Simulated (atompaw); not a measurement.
# Tantalum: generating and testing a PAW (atompaw) potential

Task: generate the file, and judge it by its logarithmic derivatives, its ghosts and its cutoff.

Method: atompaw 4.2.0.5, PBEsol, scalar-relativistic.

## 1. Settings

The settings as typed:

* element: tantalum (Ta, Z = 73)
* type: PAW
* frozen core: [Xe] 4f14
* valence charge: 5
* reference configuration: 5d3 6s2 6p0
* partial waves: 6s (bound): rc 2.24 bohr; 6s channel at 2.9 Ry: rc 1.86 bohr; 6p (bound, empty): rc 2.24 bohr; 6p channel at 3.5 Ry: rc 2.24 bohr; 5d (bound): rc 2.24 bohr; 5d channel at 3.1 Ry: rc 2.20 bohr
* local potential: troulliermartins scheme with l = 3 at 0 Ry, radius 1.98 bohr
* core correction: smooth core density matched at 1.24 bohr
* augmentation charge: gaussian compensation charge, radius 1.86 bohr; PAW radius 2.24 bohr; waves and projectors: custom polynom2 7 10 vanderbiltortho

The outer shells as boxes (Hund's rule for the drawing; the calculation is spin-unpolarised):

```
[Xe] core
4f [↑↓][↑↓][↑↓][↑↓][↑↓][↑↓][↑↓]
5d [↑ ][↑ ][↑ ][  ][  ]
6s [↑↓]
6p [  ][  ][  ]
```

An earlier all-electron run gives the scale for the radii.

All-electron outer shells of the reference configuration (PBEsol, scalar-relativistic, ld1.x):

```
shell  level (eV)  outermost node (bohr)  outermost maximum (bohr)
   5p      -39.42                   0.58                      1.13
   4f      -24.73                      –                      0.44
   6s       -5.47                   1.32                      2.78
   5d       -3.62                   0.65                      1.58
   6p       -1.36                   1.59                      3.85
```

## 2. Generation

Input file Ta.input:

```
Ta 73
GGA-PBESOL scalarrelativistic loggrid 2001 logderivrange -2 5 176
6 6 5 4 0 0
6 1 0
5 2 3
0 0 0
c
c
c
c
c
v
c
c
c
c
v
c
c
v
c
2
2.24 1.86 1.98 1.24
y
2.9
n
y
3.5
n
y
3.1
n
custom polynom2 7 10 vanderbiltortho gaussian
3 0 troulliermartins
2.24
1.86
2.24
2.24
2.24
2.20
PWSCFOUT
UPFDX 0.0125d0 UPFXMIN -7.d0 UPFZMESH 73.d0
END
```

Launch:

```console
atompaw < Ta.input > Ta.log
```

The output, the file Ta (summary file):

```text
 Completed calculations for Ta (AE)

 Exchange-correlation type: GGA, Perdew-Burke-Ernzerhof modified (PBEsol)

 Radial integration grid is logarithmic 
 r0 =   9.3554737E-05 h =   6.8294958E-03   n =      2001 rmax =   8.0000000E+01

 Scalar relativistic calculation

 AEatom converged in  47 iterations
   nz     =  73.00
   delta  =       1.305208311688E-14

 All Electron Orbital energies:         
  n  l      occupancy      energy
  1  0      2.0000000E+00 -4.9499068E+03
  2  0      2.0000000E+00 -8.5046445E+02
  3  0      2.0000000E+00 -1.9480984E+02
  4  0      2.0000000E+00 -3.9694722E+01
  5  0      2.0000000E+00 -5.3677300E+00
  6  0      2.0000000E+00 -4.0209352E-01
  2  1      6.0000000E+00 -7.4533350E+02
  3  1      6.0000000E+00 -1.6354730E+02
  4  1      6.0000000E+00 -2.9439541E+01
  5  1      6.0000000E+00 -2.8970571E+00
  6  1      0.0000000E+00 -1.0022811E-01
  3  2      1.0000000E+01 -1.2706825E+02
  4  2      1.0000000E+01 -1.6318987E+01
  5  2      3.0000000E+00 -2.6611293E-01
  4  3      1.4000000E+01 -1.8177363E+00

 Total energy
   Total                    :   -31199.81854913252027

 ---
 Completed calculations for Ta (SC)

 Exchange-correlation type: GGA, Perdew-Burke-Ernzerhof modified (PBEsol)

 Radial integration grid is logarithmic 
 r0 =   9.3554737E-05 h =   6.8294958E-03   n =      2001 rmax =   8.0000000E+01

 Scalar relativistic calculation

 SCatom converged in   3 iterations
   nz     =  73.00
   delta  =       3.752167456901E-17

 Valence Electron Orbital energies:         
  n  l      occupancy      energy
   6  0      2.0000000E+00 -4.0209353E-01
   6  1      0.0000000E+00 -1.0022811E-01
   5  2      3.0000000E+00 -2.6611293E-01

 Total energy
   Total                    :   -31199.81854913199641
   Valence                  :     -626.12389017129317

 PAW parameters: 
       lmax =            2
         rc =    2.2482673916725364     
        irc =         1478
   rc_shape =    1.8696571237241988     
    rc_vloc =    1.9881876662223033     
    rc_core =    1.2410526916308906     
   Vloc: Norm-conserving Troullier-Martins with l= 3;e=   0.0000E+00
   Projector type: improved polynomial pseudization + Vanderbilt ortho.
   Gaussian compensation charge shape with gausstol =   1.0000E-04

 Number of basis functions     6
 No.   n  nodes  l      Energy         Cp coeff         Occ
  1    6    5    0   -0.4020935E+00  0.1395772E+02  0.2000000E+01
  2  999    6    0    0.2900000E+01  0.3849462E-01  0.0000000E+00
  3    6    4    1   -0.1002281E+00  0.2377110E+02  0.0000000E+00
  4  999    5    1    0.3500000E+01  0.3735377E+00  0.0000000E+00
  5    5    2    2   -0.2661129E+00  0.1238922E+03  0.3000000E+01
  6  999    3    2    0.3100000E+01 -0.4204012E+02  0.0000000E+00

 Eigenvalues of overlap operator (in the basis of projectors):
    1        1.23132641E-02
    2        9.45974275E-01
    3        1.51927504E+01
    4        2.83569772E+02
    5        4.53182948E+03
    6        6.94904375E+07

 Orbital leakage outside PAW augmentation regions
   orb  is_core?  %out_of_sphere
   1 0    T           0.00
   2 0    T           0.00
   3 0    T           0.00
   4 0    T           0.00
   5 0    T           0.72
   6 0    F          82.82
   2 1    T           0.00
   3 1    T           0.00
   4 1    T           0.00
   5 1    T           3.63
   6 1    F          95.95
   3 2    T          -0.00
   4 2    T           0.00
   5 2    F          40.95
   4 3    T           0.22

 Summary of PAW energies
   Total valence energy     :   -626.12384635817534
   Smooth energy            :     61.91749255457525
   One center               :   -688.04133891275058
   Smooth kinetic           :      6.10232700242387
   Vloc energy              :      1.02128553482608
   Smooth exch-corr         :    -28.30019384719107
   One-center xc            :   -592.56472652705361
```

Wall time 16 s (1 thread, shared host).

Partial waves on a coarse radial grid (AE all-electron, PS pseudo):

```csv
r (bohr),6s AE,6s PS,5d AE,5d PS
0.086,0.0090,-0.0185,0.1711,0.0003
0.172,-0.1132,-0.0361,0.1204,0.0023
0.258,0.0653,-0.0521,-0.1198,0.0076
0.345,0.1784,-0.0657,-0.2770,0.0178
0.431,0.1391,-0.0759,-0.2917,0.0339
0.517,0.0188,-0.0820,-0.2083,0.0568
0.603,-0.1117,-0.0834,-0.0772,0.0867
0.689,-0.2138,-0.0796,0.0669,0.1238
0.775,-0.2740,-0.0702,0.2046,0.1674
0.862,-0.2929,-0.0545,0.3278,0.2171
0.948,-0.2768,-0.0329,0.4301,0.2704
1.034,-0.2347,-0.0054,0.5130,0.3259
1.120,-0.1746,0.0277,0.5777,0.3819
1.206,-0.1035,0.0659,0.6262,0.4361
1.292,-0.0270,0.1083,0.6609,0.4869
1.378,0.0508,0.1541,0.6840,0.5326
1.465,0.1277,0.2026,0.6976,0.5723
1.551,0.1999,0.2517,0.7031,0.6044
1.637,0.2668,0.3005,0.7025,0.6290
1.723,0.3277,0.3482,0.6969,0.6460
1.809,0.3823,0.3935,0.6874,0.6555
1.895,0.4305,0.4358,0.6750,0.6577
1.982,0.4728,0.4748,0.6602,0.6528
2.068,0.5086,0.5091,0.6440,0.6419
2.154,0.5388,0.5388,0.6266,0.6264
2.240,0.5637,0.5637,0.6084,0.6084
```

## 3. Does it scatter like the atom?

Taken from the files of the generation run. The phase is arctan(r·u′/u) with u = r·R, unwrapped, with energies in Ry. A pole is an energy at which the radial function vanishes at the test radius. The pseudo phase is shifted by a multiple of π to meet the all-electron one at the reference energy. Levels narrower than the energy grid can be missing from the poles. The last column is the largest difference on the grid between −1 and +1 Ry.

```tsv
channel	radius (bohr)	reference (Ry)	poles AE	poles PS	window around the reference with phases within 0.05 rad (Ry)	largest difference near zero (rad)
s	2.25	-0.40	4.81	0.98, 4.85	below 1.0	0.003
p	2.25	-0.10	none	none	the whole range	0.003
d	2.25	-0.27	1.10	1.10	the whole range	0.001
```

Phases (rad) along the scan:

```csv
E (Ry),p AE,p PS,s AE,s PS
-2.00,1.441,1.415,1.213,1.224
-1.52,1.382,1.372,1.147,1.152
-1.04,1.333,1.329,1.047,1.049
-0.56,1.282,1.281,0.876,0.876
-0.08,1.219,1.219,0.547,0.547
0.40,1.132,1.132,-0.065,-0.062
0.88,0.996,0.993,-0.706,-0.705
1.36,0.751,0.743,-1.063,-4.203
1.84,0.269,0.254,-1.247,-4.388
2.32,-0.425,-0.436,-1.354,-4.495
2.80,-0.908,-0.911,-1.423,-4.565
3.28,-1.153,-1.153,-1.472,-4.614
3.76,-1.288,-1.288,-1.510,-4.651
4.24,-1.371,-1.373,-1.540,-4.681
4.72,-1.428,-1.432,-1.566,-4.706
```

## 4. Cutoff and ghost test in a Bessel basis

This step uses the generator's waves and projectors in a separate script. Basis: spherical Bessel functions vanishing at 20 bohr, q² up to the cutoff; potential fixed at the reference.

All-electron valence levels (Ry): 6s -0.4021, 6p -0.1002, 5d -0.2661. The lowest levels of each channel (Ry) by cutoff; the last column sums, over occupied levels, occupation times the distance from the level at 400 Ry. A positive value at high cutoff is not a bound level.

```csv
cutoff (Ry),s #1,s #2,p #1,p #2,d #1,d #2,f #1,Σ f·Δε (mRy)
8,-1.0810,-0.4009,-2.3574,-0.0943,-0.1379,0.0619,0.1076,387.0
12,-2.0818,-0.4016,-3.3916,-0.0999,-0.2452,0.0592,0.1076,63.9
18,-2.8548,-0.4020,-3.5285,-0.1001,-1.5206,-0.2553,0.1076,32.6
21,-2.9691,-0.4021,-3.5391,-0.1002,-1.5614,-0.2622,0.1076,11.8
25,-3.0175,-0.4021,-3.5476,-0.1002,-1.6809,-0.2650,0.1076,3.4
30,-3.0366,-0.4021,-3.5518,-0.1002,-2.1850,-0.2659,0.1076,0.7
40,-3.0387,-0.4021,-3.5538,-0.1002,-3.5236,-0.2660,0.1076,0.5
400,-3.0403,-0.4021,-3.5629,-0.1002,-4.5078,-0.2661,0.1076,0.0
```

The sum stays within 10 mRy from 25 Ry and within 1 mRy from 30 Ry. The sum leaves out empty levels, which can need more. Ghost test: ghost states, bound below the all-electron valence or empty levels of the same l: d at -61.3 eV, p at -48.5 eV, s at -41.4 eV.

## 5. Results

| quantity | value |
| --- | --- |
| cutoffs for 10 and 1 mRy, occupied levels | 25 Ry and 30 Ry |
| bound ghosts | d at -61.33 eV, p at -48.48 eV, s at -41.37 eV |
| largest phase difference near zero energy, channels read | 0.003 rad |
| lowest eigenvalue of the overlap (Bessel basis) | 0.022 (s) |
| share of valence orbitals outside the PAW sphere | 6s 83 %, 6p 96 %, 5d 41 % |
| UPF file | written |

In words: It has a bound ghost (d, p, s), a state that the atom doesn't have, and that rules the file out. The potential is soft on the atom at that tolerance: the looser tolerance needs 25 Ry. The slowest occupied level is 5d: taken alone it needs 30 Ry to come within 1 mRy, against 10 Ry for 6s. Near zero energy the phases of the channels with partial waves agree within 0.003 rad. The pseudo curves have a pole with no partner nearby in the atom's: s at 0.98 Ry. At positive energy that is a spurious or a displaced resonance. All of this concerns the isolated atom, not yet a solid.
